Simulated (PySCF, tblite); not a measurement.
# C6H10BClO: geometry, infrared bands and NMR shifts

Aim: predict the infrared bands and NMR shifts of C6H10BClO (`ClC[C@H]1CCC=CBO1`).

The runs use tblite 0.8.0 and PySCF 2.14.0, with density-fitted response routines of our own; the level of theory stands in each step. All values are computed, except where a source is named. Atoms count from 0, in the outputs and in this text.

### Step 1. The molecule as given

19 atoms, charge 0, multiplicity 1; geometry from: force field or distance geometry start.

Bonds of the start (Å): Cl0–C1 1.76, C1–C2 1.54, C2–C3 1.46, C3–C4 1.47, C4–C5 1.50, C5–C6 1.34, C6–B7 1.57, B7–O8 1.47, O8–C2 1.38, C1–H9 1.13, C1–H10 1.09, C2–H11 1.14, C3–H12 1.14, C3–H13 1.12, C4–H14 1.10, C4–H15 1.11, C5–H16 1.09, C6–H17 1.09, B7–H18 1.20.

### Step 2. Relaxing the molecule with GFN2-xTB

What the job is given:

```
{"job": {"kind": "relax", "xc": "GFN2-xTB", "basis": "xTB"}, "charge": 0, "multiplicity": 1}
Cl    -2.828400    -1.066700    -0.741600
C     -1.829400     0.351500    -0.468700
C     -1.013800     0.108200     0.811100
C     -0.131600    -1.059900     0.773800
C      0.703600    -1.279600    -0.421600
C      1.794900    -0.272000    -0.594100
C      1.744000     1.039400    -0.332700
B      0.517800     1.842200     0.219400
O     -0.439300     1.303100     1.189400
H     -2.525100     1.190000    -0.183100
H     -1.215300     0.667500    -1.312500
H     -1.800700    -0.088600     1.609000
H     -0.800900    -1.969300     0.897400
H      0.548900    -1.111900     1.661700
H      1.209200    -2.255000    -0.342900
H      0.110800    -1.336500    -1.352600
H      2.739200    -0.674700    -0.964500
H      2.668800     1.589500    -0.521500
H      0.537500     3.032200     0.066500
```

On the command line:

```sh
$ OMP_NUM_THREADS=1 python probes_run.py task.json out
```

One launch serves the whole session: the jobs run in the order shown.

The log of the run:

```text
step      E/eV     max force
  0    -756.03328    3.433
  1    -756.42326    1.793
  2    -756.52278    0.924
  3    -756.58968    0.791
  4    -756.64692    0.548
  5    -756.67238    0.529
  6    -756.70848    0.580
  7    -756.73731    0.479
  8    -756.76207    0.460
  9    -756.77971    0.377
 10    -756.79497    0.292
 11    -756.80680    0.295
 12    -756.81906    0.278
 13    -756.83464    0.297
 14    -756.85036    0.281
 15    -756.86232    0.294
 16    -756.87193    0.305
 17    -756.88253    0.262
 18    -756.89561    0.263
 19    -756.90912    0.231
 20    -756.92045    0.269
 21    -756.92965    0.263
 22    -756.93750    0.197
 23    -756.94387    0.157
 24    -756.94787    0.113
 25    -756.95031    0.112
 26    -756.95239    0.097
 27    -756.95426    0.113
 28    -756.95562    0.082
 29    -756.95663    0.074
 30    -756.95771    0.072
 31    -756.95908    0.096
 32    -756.96054    0.107
 33    -756.96181    0.090
 34    -756.96289    0.081
 35    -756.96396    0.088
 36    -756.96493    0.072
 37    -756.96562    0.052
 38    -756.96609    0.049
 39    -756.96651    0.054
 40    -756.96703    0.051
 41    -756.96757    0.047
 42    -756.96798    0.045
 43    -756.96838    0.042
 44    -756.96881    0.045
 45    -756.96928    0.044
 46    -756.96970    0.050
 47    -756.97011    0.053
 48    -756.97061    0.060
 49    -756.97129    0.075
 50    -756.97210    0.069
 51    -756.97288    0.058
 52    -756.97362    0.075
 53    -756.97451    0.087
 54    -756.97577    0.090
 55    -756.97733    0.096
 56    -756.97894    0.102
 57    -756.98050    0.113
 58    -756.98217    0.095
 59    -756.98397    0.095
 60    -756.98552    0.080
 61    -756.98660    0.080
 62    -756.98742    0.084
 63    -756.98831    0.082
 64    -756.98942    0.069
 65    -756.99050    0.078
 66    -756.99125    0.067
 67    -756.99173    0.054
 68    -756.99208    0.067
 69    -756.99256    0.049
 70    -756.99332    0.045
 71    -756.99389    0.044
 72    -756.99452    0.053
 73    -756.99510    0.052
 74    -756.99563    0.045
 75    -756.99605    0.045
 76    -756.99641    0.045
 77    -756.99674    0.041
 78    -756.99700    0.034
 79    -756.99717    0.037
 80    -756.99727    0.030
 81    -756.99732    0.021
 82    -756.99734    0.008
```

Along the way: (not every step is listed)

```
step  energy from step 0 (eV)  largest force (eV/Å)
   0                   0.0000                3.4331
   1                  -0.3900                1.7930
   2                  -0.4895                0.9237
   3                  -0.5564                0.7909
   4                  -0.6136                0.5483
   5                  -0.6391                0.5295
   6                  -0.6752                0.5796
   7                  -0.7040                0.4790
   8                  -0.7288                0.4598
  14                  -0.8171                0.2808
  20                  -0.8872                0.2689
  26                  -0.9191                0.0971
  32                  -0.9273                0.1068
  38                  -0.9328                0.0494
  44                  -0.9355                0.0447
  50                  -0.9388                0.0693
  56                  -0.9457                0.1022
  62                  -0.9541                0.0844
  68                  -0.9588                0.0673
  74                  -0.9624                0.0447
  77                  -0.9635                0.0410
  78                  -0.9637                0.0340
  79                  -0.9639                0.0370
  80                  -0.9640                0.0302
  81                  -0.9640                0.0212
  82                  -0.9641                0.0079
```

Close pairs (by a distance rule), those that changed most:

```
  bond  before (Å)  after (Å)  change (Å)
 B7–O8       1.465      1.336      -0.130
 C2–C3       1.464      1.535      +0.071
 C3–C4       1.475      1.526      +0.052
C3–H12       1.136      1.092      -0.044
C2–H11       1.138      1.101      -0.037
 C1–H9       1.126      1.090      -0.036
 C2–O8       1.379      1.409      +0.031
C3–H13       1.120      1.092      -0.028
```

The next job starts from the end point, and lists it.

### Step 3. Infrared spectrum with GFN2-xTB

What the job is given:

```
{"job": {"kind": "ir", "xc": "GFN2-xTB", "basis": "xTB"}, "charge": 0, "multiplicity": 1}
Cl    -2.706375    -1.169460    -0.976995
C     -1.779106     0.293616    -0.587043
C     -1.102812     0.168613     0.779303
C     -0.143187    -1.023965     0.893421
C      0.714082    -1.320075    -0.334157
C      1.615057    -0.224725    -0.804022
C      1.630715     1.051031    -0.414679
B      0.705699     1.800557     0.597777
O     -0.475716     1.396363     1.072147
H     -2.477920     1.130698    -0.577928
H     -1.038583     0.446947    -1.371409
H     -1.885237     0.051578     1.544417
H     -0.732769    -1.915408     1.116476
H      0.506013    -0.824169     1.748797
H      1.338709    -2.188616    -0.098518
H      0.074885    -1.629759    -1.167843
H      2.332127    -0.565566    -1.545992
H      2.396660     1.668283    -0.873769
H      1.017955     2.863308     0.992557
```

The log of the run:

```text
mode    cm-1     km/mol
  1      63.9      0.78
  2      97.9      3.88
  3     157.9      2.74
  4     213.9      1.22
  5     238.1      1.61
  6     302.5      1.33
  7     336.1      3.26
  8     407.2      0.19
  9     442.5      5.16
 10     451.9      8.53
 11     606.8      9.17
 12     675.1      3.44
 13     745.4     10.07
 14     763.3      9.45
 15     786.4     50.32
 16     809.0     65.06
 17     841.7     17.56
 18     886.5      1.76
 19     912.2      8.31
 20     955.4      7.61
 21     974.7      0.24
 22     977.7      2.86
 23    1037.0      3.50
 24    1080.2      6.27
 25    1108.6      7.11
 26    1122.4     25.41
 27    1157.8     17.33
 28    1182.7     17.03
 29    1223.9     19.11
 30    1240.6      9.94
 31    1247.2     36.17
 32    1290.0    112.34
 33    1308.3      3.27
 34    1346.7    103.87
 35    1352.1     30.74
 36    1359.2      3.45
 37    1378.8     40.93
 38    1437.7      5.18
 39    1462.8      6.73
 40    1473.9     13.21
 41    1674.0     78.07
 42    2593.1    203.07
 43    2878.9     31.66
 44    2927.6     24.97
 45    2955.3     20.07
 46    2981.6     46.67
 47    2984.6      2.66
 48    2989.9     20.56
 49    2995.7     13.81
 50    2998.5     45.69
 51    3026.4     90.62
```

The strongest bands and the atoms that carry them (share of the mass-weighted mode):

```
cm⁻¹  km/mol                                 atoms
 786    50.3            B7 24 %, H18 19 %, C5 10 %
 809    65.1  H18 21 %, B7 20 %, C3 11 %, H16 11 %
1290   112.3  H11 25 %, B7 22 %, C2 12 %, H17 12 %
1347   103.9            H11 38 %, B7 17 %, O8 16 %
1674    78.1                      C5 51 %, C6 43 %
2593   203.1                              H18 92 %
2982    46.7                    H12 48 %, H13 40 %
3026    90.6                    H17 81 %, H16 11 %
```

### Step 4. NMR shieldings: PBE0/pcSseg-1

Same as in step 3 but for these lines:

```diff
@@ -1,2 +1,2 @@
-{"job": {"kind": "ir", "xc": "GFN2-xTB", "basis": "xTB"}, "charge": 0, "multiplicity": 1}
+{"job": {"kind": "nmr", "xc": "PBE0", "basis": "pcSseg-1"}, "charge": 0, "multiplicity": 1}
 Cl    -2.706375    -1.169460    -0.976995
```

Method: GIAO PBE0/pcSseg-1 NMR shielding, non-relativistic, gas phase.

The log of the run:

```text
coarse grid: 16512 points
cycle   1  E = -794.2021894126  dE =  1.218e+00  |g| = 6.283e-01  |ddm| = 3.915e+00
cycle   2  E = -794.1244866062  dE =  7.770e-02  |g| = 9.135e-01  |ddm| = 1.275e+00
cycle   3  E = -794.2822438630  dE = -1.578e-01  |g| = 1.270e-01  |ddm| = 8.346e-01
cycle   4  E = -794.2853831680  dE = -3.139e-03  |g| = 4.093e-02  |ddm| = 1.347e-01
cycle   5  E = -794.2857711644  dE = -3.880e-04  |g| = 8.608e-03  |ddm| = 4.379e-02
cycle   6  E = -794.2857872544  dE = -1.609e-05  |g| = 2.952e-03  |ddm| = 1.002e-02
cycle   7  E = -794.2857891910  dE = -1.937e-06  |g| = 8.993e-04  |ddm| = 3.270e-03
final grid: 155136 points
cycle   8  E = -794.3504538363  dE = -6.736e-05  |g| = 1.208e-02  |ddm| = 4.293e-02
cycle   9  E = -794.3504224118  dE =  3.142e-05  |g| = 1.767e-02  |ddm| = 2.184e-02
cycle  10  E = -794.3504841789  dE = -6.177e-05  |g| = 1.879e-03  |ddm| = 1.343e-02
cycle  11  E = -794.3504848231  dE = -6.442e-07  |g| = 4.852e-04  |ddm| = 1.907e-03
cycle  12  E = -794.3504848717  dE = -4.857e-08  |g| = 9.611e-05  |ddm| = 5.786e-04
cycle  13  E = -794.3504848735  dE = -1.796e-09  |g| = 4.244e-05  |ddm| = 1.452e-04
cycle  14  E = -794.3504848739  dE = -4.316e-10  |g| = 7.023e-06  |ddm| = 4.322e-05
converged SCF energy = -794.3504848739

GIAO shielding tensors (ppm)
atom      isotropic    diamagn.    paramagn.     s11        s22        s33       span
  0 Cl     893.979    1146.401    -252.422    745.835    852.753   1083.349    337.515
  1 C      140.214     248.676    -108.462    109.897    137.053    173.691     63.794
  2 C      107.396     244.433    -137.037     82.843     92.191    147.156     64.313
  3 C      152.807     249.320     -96.513    143.317    146.957    168.147     24.831
  4 C      152.062     249.570     -97.508    136.354    149.470    170.362     34.008
  5 C       20.973     254.403    -233.430    -99.806     10.785    151.939    251.745
  6 C       52.604     258.486    -205.882    -60.386     54.098    164.100    224.486
  7 B       60.251     193.261    -133.010     28.101     51.605    101.046     72.945
  8 O      104.289     393.659    -289.370    -33.007     37.906    307.970    340.977
  9 H       28.067      28.800      -0.733     21.768     28.194     34.240     12.473
 10 H       28.228      30.847      -2.619     23.765     27.972     32.947      9.182
 11 H       26.974      30.151      -3.176     23.423     26.717     30.784      7.361
 12 H       29.246      30.572      -1.326     25.489     27.674     34.575      9.086
 13 H       29.967      31.361      -1.394     25.792     28.262     35.847     10.055
 14 H       29.204      29.486      -0.282     24.222     27.617     35.773     11.551
 15 H       28.902      30.621      -1.719     23.630     30.234     32.840      9.210
 16 H       24.584      29.924      -5.340     21.739     24.065     27.947      6.208
 17 H       25.467      30.075      -4.608     23.233     24.764     28.404      5.172
 18 H       26.743      29.412      -2.669     24.458     26.628     29.142      4.684
```

Run time: 73 s. Hardware: 1 thread of Arm Neoverse N1, shared host; peak memory 1 GiB.

Shifts follow as δ = σ(reference) − σ, with reference shieldings (ppm) from runs at the same level and on the same kind of geometry: ¹H TMS 31.72, ¹³C TMS 186.9, ¹⁷O H2O 336.1, ¹¹B BF3·OEt2 100.1, ³⁵Cl HCl 950. The references are single molecules in the gas phase, so shifts against H2O, NH3, PH3, H3PO4 or CFCl3 are not on the usual liquid scales and can be off by tens of ppm.

```
atoms                                               environment  σ (ppm)  δ (ppm)  δ scaled to CDCl3
   C5                                                 alkene CH     21.0    166.0              160.1
   C6                                                 alkene CH     52.6    134.3              129.2
   C2                                        sp3 CH bonded to O    107.4     79.5               75.7
   C1                                      sp3 CH2 bonded to Cl    140.2     46.7               43.7
   C4                                           allylic sp3 CH2    152.1     34.9               32.1
   C3                                         sp3 CH2 in a ring    152.8     34.1               31.4
  H16                                  hydrogen on an alkene CH    24.58     7.13               6.83
  H17                                  hydrogen on an alkene CH    25.47     6.25               6.00
  H18  hydrogen on a boron bonded to C, O, in a 7-membered ring    26.74     4.97                  –
  H11                         hydrogen on an sp3 CH bonded to O    26.97     4.74               4.58
   H9                       hydrogen on an sp3 CH2 bonded to Cl    28.07     3.65               3.55
  H10                       hydrogen on an sp3 CH2 bonded to Cl    28.23     3.49               3.39
  H15                            hydrogen on an allylic sp3 CH2    28.90     2.82               2.76
  H14                            hydrogen on an allylic sp3 CH2    29.20     2.51               2.47
  H12                          hydrogen on an sp3 CH2 in a ring    29.25     2.47               2.43
  H13                          hydrogen on an sp3 CH2 in a ring    29.97     1.75               1.76
  Cl0                                      chlorine bonded to C      894       56                  –
   B7             boron bonded to C, O, H, in a 7-membered ring     60.3     39.8                  –
   O8               oxygen bonded to C, B, in a 7-membered ring    104.3    231.8                  –
```

The scaled column applies a straight-line fit of computed shieldings to shifts measured in CDCl3, with any fitted terms for Cl, Br or S neighbours (root-mean-square error 0.16 ppm for H, 1.9 ppm for C).

Charges from the same density, by scheme (e):

```
atoms  Mulliken    IAO  Hirshfeld  ESP fit
  Cl0     -0.15  -0.11      -0.04    -0.10
   C1     -0.20  -0.25      -0.04    -0.54
   C2      0.07   0.09       0.05     0.47
   C3     -0.22  -0.28      -0.08    -0.45
   C4     -0.23  -0.27      -0.07     0.08
   C5     -0.13  -0.09      -0.01    -0.01
   C6     -0.37  -0.34      -0.14    -0.54
   B7      0.43   0.21       0.16     0.60
   O8     -0.47  -0.35      -0.15    -0.53
```

Mayer bond orders: Cl0–C1 0.99, C1–C2 0.99, C2–C3 1.02, C3–C4 1.05, C4–C5 1.05, C5–C6 1.88, C6–B7 0.98, B7–O8 1.23, O8–C2 0.85.

Ring of atoms C2, C3, C4, C5, C6, B7, O8: NICS(0) -0.2, NICS(1) -2.0, NICS(1)zz -0.5 ppm (means of both faces).

### Step 5. Outcome

| quantity | value |
| --- | --- |
| strongest single infrared mode (GFN2-xTB) | 2593 cm⁻¹, 203 km/mol |
| zero-point energy (GFN2-xTB) | 95.0 kcal/mol |
| ¹³C shifts against TMS (PBE0/pcSseg-1) | 166.0, 134.3, 79.5, 46.7, 34.9, 34.1 ppm |
| ¹H shifts against TMS (PBE0/pcSseg-1) | 7.13, 6.25, 4.97, 4.74, 3.65, 3.49, 2.82, 2.51, 2.47, 1.75 ppm |
| ³⁵Cl shifts against HCl (PBE0/pcSseg-1) | 56 ppm |
| ¹¹B shifts against BF3·OEt2 (PBE0/pcSseg-1) | 39.8 ppm |
| ¹⁷O shifts against H2O (PBE0/pcSseg-1) | 231.8 ppm |

**Reading.** Over 82 steps the energy fell by 0.964 eV; of the close pairs, B7–O8 changed most, 1.465 to 1.336 Å. No mode is imaginary among the 51: a minimum at this level. The strongest single mode, at 2593 cm⁻¹, moves mainly H18. GFN2-xTB is a fitted tight-binding method: band positions and strengths are rough. Its intensities can rank the bands wrongly.
